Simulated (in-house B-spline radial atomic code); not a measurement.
# Fm³⁵⁺: excited configurations in jj coupling

How much energy does it take to promote electrons of Fm³⁵⁺ to other shells? Each configuration is solved by itself and compared with the reference.

Method: Dirac-Hartree-Fock, average of configuration, Fermi nucleus, basis-set limit. Code: in-house B-spline radial atomic code version 1.

### 1 The system

* element: fermium (Z = 100)
* charge: +35
* electrons: 65
* configuration: 1s2 2s2 2p6 3s2 3p6 3d10 4s2 4p6 4d10 4f14 5s2 5p-2 5p+1
* Hamiltonian: Dirac-Coulomb
* nucleus: Fermi, rms radius 5.885 fm

In configurations, a minus sign after the shell means j = l − 1/2 and a plus sign j = l + 1/2; the count of electrons follows.

Settings of the run:

```ini
Z = 100
electrons = 65.0
configuration = 1s2 2s2 2p6 3s2 3p6 3d10 4s2 4p6 4d10 4f14 5s2 5p-2 5p+1
hamiltonian = dirac
method = hf
spin_polarised = False
nucleus = fermi
rms_radius = 5.885171946257791
mass_number = 257
atomic_mass = 257.095105419
speed_of_light = 137.035999084
```

The reference is known from an earlier run: -34292.968348 hartree in all. Up to eight levels, counted from the top:

```csv
orbital,occupation,energy (eV),<r> (bohr)
4p3/2,4,-2468.31,0.3099
4d3/2,4,-2156.77,0.3025
4d5/2,6,-2085.42,0.3126
4f5/2,6,-1678.51,0.2924
4f7/2,8,-1658.41,0.2970
5s1/2,2,-1436.37,0.5301
5p1/2,2,-1348.67,0.5384
5p3/2,1,-1225.03,0.5922
```

### 2 1s2 2s2 2p6 3s2 3p6 3d10 4s2 4p6 4d10 4f14 5s2 5p+2 8s1

The settings differ from step 1 so:

```diff
@@ -2,3 +2,3 @@
 electrons = 65.0
-configuration = 1s2 2s2 2p6 3s2 3p6 3d10 4s2 4p6 4d10 4f14 5s2 5p-2 5p+1
+configuration = 1s2 2s2 2p6 3s2 3p6 3d10 4s2 4p6 4d10 4f14 5s2 5p+2 8s1
 hamiltonian = dirac
```

Results of the run (chosen fields of its result record, rounded):

```text
{
  "status": "converged",
  "scf [iteration, energy, orbital gradient]": [
    [1, -34009.0023203, 8.11],
    [2, -34221.7435537, 2.93],
    [3, -34250.1340687, 1.01],
    [4, -34253.4030244, 0.338],
    [5, -34253.7364393, 0.11],
    [6, -34253.7891392, 0.00278],
    [7, -34253.7891587, 4.65e-05],
    [8, -34253.7891587, 5.58e-06],
    [9, -34253.7891587, 1.01e-07]
  ],
  "energy [hartree]": {"total": -34253.7891587, "kinetic": 44192.9078103, "nuclear": -87646.1606991, "coulomb": 9696.35978457, "exact_exchange": -496.896054494},
  "breit [hartree]": {"gaunt": 56.68031, "retardation": -5.882784, "frequency_dependence": -1.505363},
  "qed [hartree]": {"self_energy": 49.21767, "uehling": -14.08522, "wichmann_kroll": 0.8179448},
  "recoil [hartree]": 0.04007202,
  "total_with_corrections [hartree]": -34168.5065291,
  "orbitals [hartree, bohr; first row names the columns]": [
    ["name", "occ", "eps", "<r>"],
    ["1s1/2", 2.0, -5299.935, 0.012005],
    ["2s1/2", 2.0, -1064.9013, 0.049447],
    ["2p1/2", 2.0, -1030.6149, 0.039554],
    ["2p3/2", 4.0, -815.45358, 0.050889],
    ["3s1/2", 2.0, -310.11509, 0.12908],
    ["3p1/2", 2.0, -294.4183, 0.12071],
    ["3p3/2", 4.0, -243.16285, 0.14078],
    ["3d3/2", 4.0, -219.0842, 0.12094],
    ["3d5/2", 6.0, -209.28762, 0.12672],
    ["4s1/2", 2.0, -113.73412, 0.27667],
    ["4p1/2", 2.0, -106.34069, 0.2739],
    ["4p3/2", 4.0, -92.023618, 0.30935],
    ["4d3/2", 4.0, -80.519254, 0.30173],
    ["4d5/2", 6.0, -77.935878, 0.31202],
    ["4f5/2", 6.0, -62.97078, 0.29139],
    ["4f7/2", 8.0, -62.253094, 0.29623],
    ["5s1/2", 2.0, -53.633266, 0.52798],
    ["5p3/2", 2.0, -45.880633, 0.58866],
    ["8s1/2", 1.0, -15.01419, 1.8067]
  ],
  "sum_r [bohr^k]": {"-1": 876.7573, "1": 16.28806, "2": 8.652334},
  "energy_minus_base [hartree]": 39.1791896,
  "energy_minus_base_with_corrections [hartree]": 39.0482503
}
```

Run time: 0.96 s. Hardware: 1 thread, shared host.

energy_minus_base is the energy less that of the reference run.

### 3 1s2 2s2 2p6 3s2 3p6 3d10 4s2 4p6 4d-3 4d+6 4f14 5s2 5p+3 6p-1

The settings differ from step 2 so:

```diff
@@ -2,3 +2,3 @@
 electrons = 65.0
-configuration = 1s2 2s2 2p6 3s2 3p6 3d10 4s2 4p6 4d10 4f14 5s2 5p+2 8s1
+configuration = 1s2 2s2 2p6 3s2 3p6 3d10 4s2 4p6 4d-3 4d+6 4f14 5s2 5p+3 6p-1
 hamiltonian = dirac
```

From the record:

```text
{
  "status": "converged",
  "scf [iteration, energy, orbital gradient]": [
    [1, -33987.7095085, 8.57],
    [2, -34203.403286, 2.96],
    [3, -34230.8267585, 1.03],
    [4, -34234.0453711, 0.348],
    [5, -34234.3862701, 0.112],
    [6, -34234.4370791, 0.00306],
    [7, -34234.4371023, 0.000125],
    [8, -34234.4371023, 9.8e-06],
    [9, -34234.4371023, 2e-07]
  ],
  "energy [hartree]": {"total": -34234.4371023, "kinetic": 44176.928244, "nuclear": -87587.6977407, "coulomb": 9668.99683831, "exact_exchange": -492.664443819},
  "breit [hartree]": {"gaunt": 56.65736, "retardation": -5.883581, "frequency_dependence": -1.512276},
  "qed [hartree]": {"self_energy": 49.23131, "uehling": -14.08587, "wichmann_kroll": 0.8180285},
  "recoil [hartree]": 0.04008942,
  "total_with_corrections [hartree]": -34149.172038,
  "orbitals [hartree, bohr; first row names the columns]": [
    ["name", "occ", "eps", "<r>"],
    ["1s1/2", 2.0, -5300.5767, 0.012005],
    ["2s1/2", 2.0, -1065.6266, 0.049446],
    ["2p1/2", 2.0, -1031.3062, 0.039551],
    ["2p3/2", 4.0, -816.20575, 0.050886],
    ["3s1/2", 2.0, -310.68781, 0.12904],
    ["3p1/2", 2.0, -294.99774, 0.12067],
    ["3p3/2", 4.0, -243.73063, 0.14072],
    ["3d3/2", 4.0, -219.60443, 0.12102],
    ["3d5/2", 6.0, -209.8858, 0.12665],
    ["4s1/2", 2.0, -113.98124, 0.27612],
    ["4p1/2", 2.0, -106.41706, 0.27324],
    ["4p3/2", 4.0, -92.245936, 0.30849],
    ["4d3/2", 3.0, -80.744045, 0.30056],
    ["4d5/2", 6.0, -78.172113, 0.31088],
    ["4f5/2", 6.0, -63.11398, 0.28979],
    ["4f7/2", 8.0, -62.536323, 0.29462],
    ["5s1/2", 2.0, -53.61646, 0.52644],
    ["5p3/2", 3.0, -45.701417, 0.58673],
    ["6p1/2", 1.0, -29.879852, 0.89083]
  ],
  "sum_r [bohr^k]": {"-1": 876.1727, "1": 15.61107, "2": 6.15155},
  "energy_minus_base [hartree]": 58.531246,
  "energy_minus_base_with_corrections [hartree]": 58.3827414
}
```

It took 0.92 s on 1 thread, shared host.

### 4 Configuration 1s2 2s2 2p6 3s2 3p6 3d10 4s2 4p6 4d-3 4d+6 4f14 5s2 5p+3 6g+1

The settings differ from step 3 so:

```diff
@@ -2,3 +2,3 @@
 electrons = 65.0
-configuration = 1s2 2s2 2p6 3s2 3p6 3d10 4s2 4p6 4d-3 4d+6 4f14 5s2 5p+3 6p-1
+configuration = 1s2 2s2 2p6 3s2 3p6 3d10 4s2 4p6 4d-3 4d+6 4f14 5s2 5p+3 6g+1
 hamiltonian = dirac
```

From the record:

```text
{
  "status": "converged",
  "scf [iteration, energy, orbital gradient]": [
    [1, -33975.5870184, 8.58],
    [2, -34192.6921234, 2.97],
    [3, -34220.1693605, 1.04],
    [4, -34223.4107101, 0.35],
    [5, -34223.7554493, 0.113],
    [6, -34223.806632, 0.00328],
    [7, -34223.8066584, 0.000139],
    [8, -34223.8066584, 1.05e-05],
    [9, -34223.8066584, 2.06e-07]
  ],
  "energy [hartree]": {"total": -34223.8066584, "kinetic": 44158.9176296, "nuclear": -87545.255578, "coulomb": 9655.09605161, "exact_exchange": -492.564761688},
  "breit [hartree]": {"gaunt": 56.61176, "retardation": -5.878874, "frequency_dependence": -1.513584},
  "qed [hartree]": {"self_energy": 49.22617, "uehling": -14.08409, "wichmann_kroll": 0.8179009},
  "recoil [hartree]": 0.04009973,
  "total_with_corrections [hartree]": -34138.5872743,
  "orbitals [hartree, bohr; first row names the columns]": [
    ["name", "occ", "eps", "<r>"],
    ["1s1/2", 2.0, -5300.9622, 0.012005],
    ["2s1/2", 2.0, -1065.9311, 0.049444],
    ["2p1/2", 2.0, -1031.6115, 0.039551],
    ["2p3/2", 4.0, -816.50922, 0.050884],
    ["3s1/2", 2.0, -310.92509, 0.12903],
    ["3p1/2", 2.0, -295.22773, 0.12067],
    ["3p3/2", 4.0, -243.96333, 0.1407],
    ["3d3/2", 4.0, -219.84484, 0.12101],
    ["3d5/2", 6.0, -210.12645, 0.12664],
    ["4s1/2", 2.0, -114.15901, 0.27607],
    ["4p1/2", 2.0, -106.57863, 0.27325],
    ["4p3/2", 4.0, -92.423474, 0.30843],
    ["4d3/2", 3.0, -80.914688, 0.30048],
    ["4d5/2", 6.0, -78.354673, 0.31081],
    ["4f5/2", 6.0, -63.289403, 0.28966],
    ["4f7/2", 8.0, -62.726651, 0.29454],
    ["5s1/2", 2.0, -53.76572, 0.52635],
    ["5p3/2", 3.0, -45.854056, 0.58626],
    ["6g9/2", 1.0, -19.247348, 1.1077]
  ],
  "sum_r [bohr^k]": {"-1": 875.7482, "1": 15.82369, "2": 6.6607},
  "energy_minus_base [hartree]": 69.1616899,
  "energy_minus_base_with_corrections [hartree]": 68.9675051
}
```

Run time: 1.1 s. Hardware: 1 thread, shared host.

### 5 Run with 1s2 2s2 2p6 3s2 3p6 3d10 4s2 4p6 4d10 4f-6 4f+7 5s2 5p-2 5p+1 7d+1

The settings differ from step 4 so:

```diff
@@ -2,3 +2,3 @@
 electrons = 65.0
-configuration = 1s2 2s2 2p6 3s2 3p6 3d10 4s2 4p6 4d-3 4d+6 4f14 5s2 5p+3 6g+1
+configuration = 1s2 2s2 2p6 3s2 3p6 3d10 4s2 4p6 4d10 4f-6 4f+7 5s2 5p-2 5p+1 7d+1
 hamiltonian = dirac
```

From the record:

```text
{
  "status": "converged",
  "scf [iteration, energy, orbital gradient]": [
    [1, -34009.5749687, 7.67],
    [2, -34219.4186565, 2.76],
    [3, -34246.045937, 0.959],
    [4, -34249.1686783, 0.325],
    [5, -34249.4980862, 0.103],
    [6, -34249.5475943, 0.00231],
    [7, -34249.547608, 0.000175],
    [8, -34249.5476081, 1.14e-05],
    [9, -34249.5476081, 1.35e-07]
  ],
  "energy [hartree]": {"total": -34249.5476081, "kinetic": 44220.0079819, "nuclear": -87635.9369063, "coulomb": 9660.36060396, "exact_exchange": -493.979287643},
  "breit [hartree]": {"gaunt": 56.80663, "retardation": -5.89153, "frequency_dependence": -1.494088},
  "qed [hartree]": {"self_energy": 49.22935, "uehling": -14.09234, "wichmann_kroll": 0.8184672},
  "recoil [hartree]": 0.03998222,
  "total_with_corrections [hartree]": -34164.1311316,
  "orbitals [hartree, bohr; first row names the columns]": [
    ["name", "occ", "eps", "<r>"],
    ["1s1/2", 2.0, -5300.1856, 0.012005],
    ["2s1/2", 2.0, -1065.4574, 0.049453],
    ["2p1/2", 2.0, -1031.1896, 0.039556],
    ["2p3/2", 4.0, -816.00889, 0.050897],
    ["3s1/2", 2.0, -310.85349, 0.12909],
    ["3p1/2", 2.0, -295.23729, 0.12069],
    ["3p3/2", 4.0, -243.86377, 0.14077],
    ["3d3/2", 4.0, -219.856, 0.12095],
    ["3d5/2", 6.0, -209.97427, 0.12668],
    ["4s1/2", 2.0, -114.23893, 0.27621],
    ["4p1/2", 2.0, -106.99207, 0.27285],
    ["4p3/2", 4.0, -92.401411, 0.3087],
    ["4d3/2", 4.0, -81.028049, 0.30092],
    ["4d5/2", 6.0, -78.275438, 0.31098],
    ["4f5/2", 6.0, -63.524706, 0.28986],
    ["4f7/2", 7.0, -62.734801, 0.29449],
    ["5s1/2", 2.0, -53.895008, 0.52571],
    ["5p1/2", 2.0, -50.656247, 0.5335],
    ["5p3/2", 1.0, -45.996403, 0.58631],
    ["7d5/2", 1.0, -17.335982, 1.4881]
  ],
  "sum_r [bohr^k]": {"-1": 876.6552, "1": 16.10795, "2": 7.615784},
  "energy_minus_base [hartree]": 43.4207402,
  "energy_minus_base_with_corrections [hartree]": 43.4236479
}
```

Run time: 1 s. Hardware: 1 thread, shared host.

### 6 Run with 1s2 2s2 2p6 3s2 3p6 3d10 4s2 4p6 4d10 4f14 5s2 5p+2 6s1

The settings differ from step 5 so:

```diff
@@ -2,3 +2,3 @@
 electrons = 65.0
-configuration = 1s2 2s2 2p6 3s2 3p6 3d10 4s2 4p6 4d10 4f-6 4f+7 5s2 5p-2 5p+1 7d+1
+configuration = 1s2 2s2 2p6 3s2 3p6 3d10 4s2 4p6 4d10 4f14 5s2 5p+2 6s1
 hamiltonian = dirac
```

From the record:

```text
{
  "status": "converged",
  "scf [iteration, energy, orbital gradient]": [
    [1, -34026.6133381, 8.1],
    [2, -34237.7856469, 2.94],
    [3, -34266.4673765, 1.01],
    [4, -34269.7424081, 0.336],
    [5, -34270.0716519, 0.11],
    [6, -34270.124747, 0.00279],
    [7, -34270.1247672, 3.65e-05],
    [8, -34270.1247672, 3.54e-06],
    [9, -34270.1247672, 1.13e-07]
  ],
  "energy [hartree]": {"total": -34270.1247672, "kinetic": 44214.4313628, "nuclear": -87723.1356734, "coulomb": 9735.80177766, "exact_exchange": -497.22223419},
  "breit [hartree]": {"gaunt": 56.70047, "retardation": -5.885445, "frequency_dependence": -1.504864},
  "qed [hartree]": {"self_energy": 49.23737, "uehling": -14.09115, "wichmann_kroll": 0.8182634},
  "recoil [hartree]": 0.04008952,
  "total_with_corrections [hartree]": -34184.8100265,
  "orbitals [hartree, bohr; first row names the columns]": [
    ["name", "occ", "eps", "<r>"],
    ["1s1/2", 2.0, -5299.2321, 0.012005],
    ["2s1/2", 2.0, -1064.2392, 0.049447],
    ["2p1/2", 2.0, -1029.94, 0.039555],
    ["2p3/2", 4.0, -814.78678, 0.05089],
    ["3s1/2", 2.0, -309.48683, 0.12908],
    ["3p1/2", 2.0, -293.78049, 0.12072],
    ["3p3/2", 4.0, -242.5308, 0.14079],
    ["3d3/2", 4.0, -218.44533, 0.12094],
    ["3d5/2", 6.0, -208.65048, 0.12673],
    ["4s1/2", 2.0, -113.14721, 0.2767],
    ["4p1/2", 2.0, -105.74353, 0.27397],
    ["4p3/2", 4.0, -91.435788, 0.30947],
    ["4d3/2", 4.0, -79.927264, 0.30187],
    ["4d5/2", 6.0, -77.346586, 0.31217],
    ["4f5/2", 6.0, -62.375298, 0.2916],
    ["4f7/2", 8.0, -61.658737, 0.29644],
    ["5s1/2", 2.0, -53.136131, 0.52851],
    ["5p3/2", 2.0, -45.386329, 0.59017],
    ["6s1/2", 1.0, -31.353484, 0.87328]
  ],
  "sum_r [bohr^k]": {"-1": 877.5272, "1": 15.36398, "2": 5.87994},
  "energy_minus_base [hartree]": 22.8435811,
  "energy_minus_base_with_corrections [hartree]": 22.7447529
}
```

Run time: 0.91 s. Hardware: 1 thread, shared host.

### 7 Configuration 1s2 2s2 2p6 3s2 3p6 3d10 4s2 4p6 4d10 4f14 5s2 5p-1 5p+2

The settings differ from step 6 so:

```diff
@@ -2,3 +2,3 @@
 electrons = 65.0
-configuration = 1s2 2s2 2p6 3s2 3p6 3d10 4s2 4p6 4d10 4f14 5s2 5p+2 6s1
+configuration = 1s2 2s2 2p6 3s2 3p6 3d10 4s2 4p6 4d10 4f14 5s2 5p-1 5p+2
 hamiltonian = dirac
```

From the record:

```text
{
  "status": "converged",
  "scf [iteration, energy, orbital gradient]": [
    [1, -34047.2844561, 8.71],
    [2, -34255.5604882, 3.03],
    [3, -34284.7872436, 1.0],
    [4, -34288.0881039, 0.33],
    [5, -34288.4150288, 0.114],
    [6, -34288.4688934, 0.00279],
    [7, -34288.4689144, 0.000143],
    [8, -34288.4689144, 9.85e-06],
    [9, -34288.4689144, 1.62e-07]
  ],
  "energy [hartree]": {"total": -34288.4689144, "kinetic": 44240.6121088, "nuclear": -87806.9416651, "coulomb": 9775.97370477, "exact_exchange": -498.113062847},
  "breit [hartree]": {"gaunt": 56.76956, "retardation": -5.892186, "frequency_dependence": -1.502491},
  "qed [hartree]": {"self_energy": 49.21732, "uehling": -14.08576, "wichmann_kroll": 0.8180439},
  "recoil [hartree]": 0.04002906,
  "total_with_corrections [hartree]": -34203.1043992,
  "orbitals [hartree, bohr; first row names the columns]": [
    ["name", "occ", "eps", "<r>"],
    ["1s1/2", 2.0, -5298.3741, 0.012005],
    ["2s1/2", 2.0, -1063.4888, 0.04945],
    ["2p1/2", 2.0, -1029.2112, 0.039555],
    ["2p3/2", 4.0, -814.04521, 0.050893],
    ["3s1/2", 2.0, -308.81112, 0.1291],
    ["3p1/2", 2.0, -293.14024, 0.12072],
    ["3p3/2", 4.0, -241.86748, 0.14081],
    ["3d3/2", 4.0, -217.78076, 0.12096],
    ["3d5/2", 6.0, -207.98106, 0.12675],
    ["4s1/2", 2.0, -112.54653, 0.27688],
    ["4p1/2", 2.0, -105.20298, 0.27402],
    ["4p3/2", 4.0, -90.857006, 0.30974],
    ["4d3/2", 4.0, -79.364541, 0.30229],
    ["4d5/2", 6.0, -76.769246, 0.31253],
    ["4f5/2", 6.0, -61.799011, 0.29214],
    ["4f7/2", 8.0, -61.074129, 0.29692],
    ["5s1/2", 2.0, -52.839327, 0.53017],
    ["5p1/2", 1.0, -49.718022, 0.53774],
    ["5p3/2", 2.0, -45.056376, 0.59186]
  ],
  "sum_r [bohr^k]": {"-1": 878.3651, "1": 15.04799, "2": 5.373955},
  "energy_minus_base [hartree]": 4.49943385,
  "energy_minus_base_with_corrections [hartree]": 4.4503802
}
```

Run time: 0.86 s. Hardware: 1 thread, shared host.

### 8 Energies above the reference

| net move | configuration | energy above the reference (eV) | with Breit, QED, recoil (eV) | largest <r> (bohr) |
| --- | --- | --- | --- | --- |
| 5p1/2 → 5p3/2 | 1s2 2s2 2p6 3s2 3p6 3d10 4s2 4p6 4d10 4f14 5s2 5p-1 5p+2 | 122.44 | 121.10 | 0.592 |
| 2×5p1/2 → 5p3/2, 6s | 1s2 2s2 2p6 3s2 3p6 3d10 4s2 4p6 4d10 4f14 5s2 5p+2 6s1 | 621.61 | 618.92 | 0.873 |
| 2×5p1/2 → 5p3/2, 8s | 1s2 2s2 2p6 3s2 3p6 3d10 4s2 4p6 4d10 4f14 5s2 5p+2 8s1 | 1066.12 | 1062.56 | 1.81 |
| 4f7/2 → 7d5/2 | 1s2 2s2 2p6 3s2 3p6 3d10 4s2 4p6 4d10 4f-6 4f+7 5s2 5p-2 5p+1 7d+1 | 1181.54 | 1181.62 | 1.49 |
| 4d3/2, 2×5p1/2 → 2×5p3/2, 6p1/2 | 1s2 2s2 2p6 3s2 3p6 3d10 4s2 4p6 4d-3 4d+6 4f14 5s2 5p+3 6p-1 | 1592.72 | 1588.68 | 0.891 |
| 4d3/2, 2×5p1/2 → 2×5p3/2, 6g9/2 | 1s2 2s2 2p6 3s2 3p6 3d10 4s2 4p6 4d-3 4d+6 4f14 5s2 5p+3 6g+1 | 1881.99 | 1876.70 | 1.11 |

**Reading.** The energies run from 122.44 eV (5p1/2 → 5p3/2) to 1881.99 eV (4d3/2, 2×5p1/2 → 2×5p3/2, 6g9/2). 2 of them lie more than 2 % above the ionisation threshold that Koopmans' theorem gives (1225.03 eV), where such states can decay by emitting an electron. These are averages over configurations, without correlation, not spectroscopic levels.
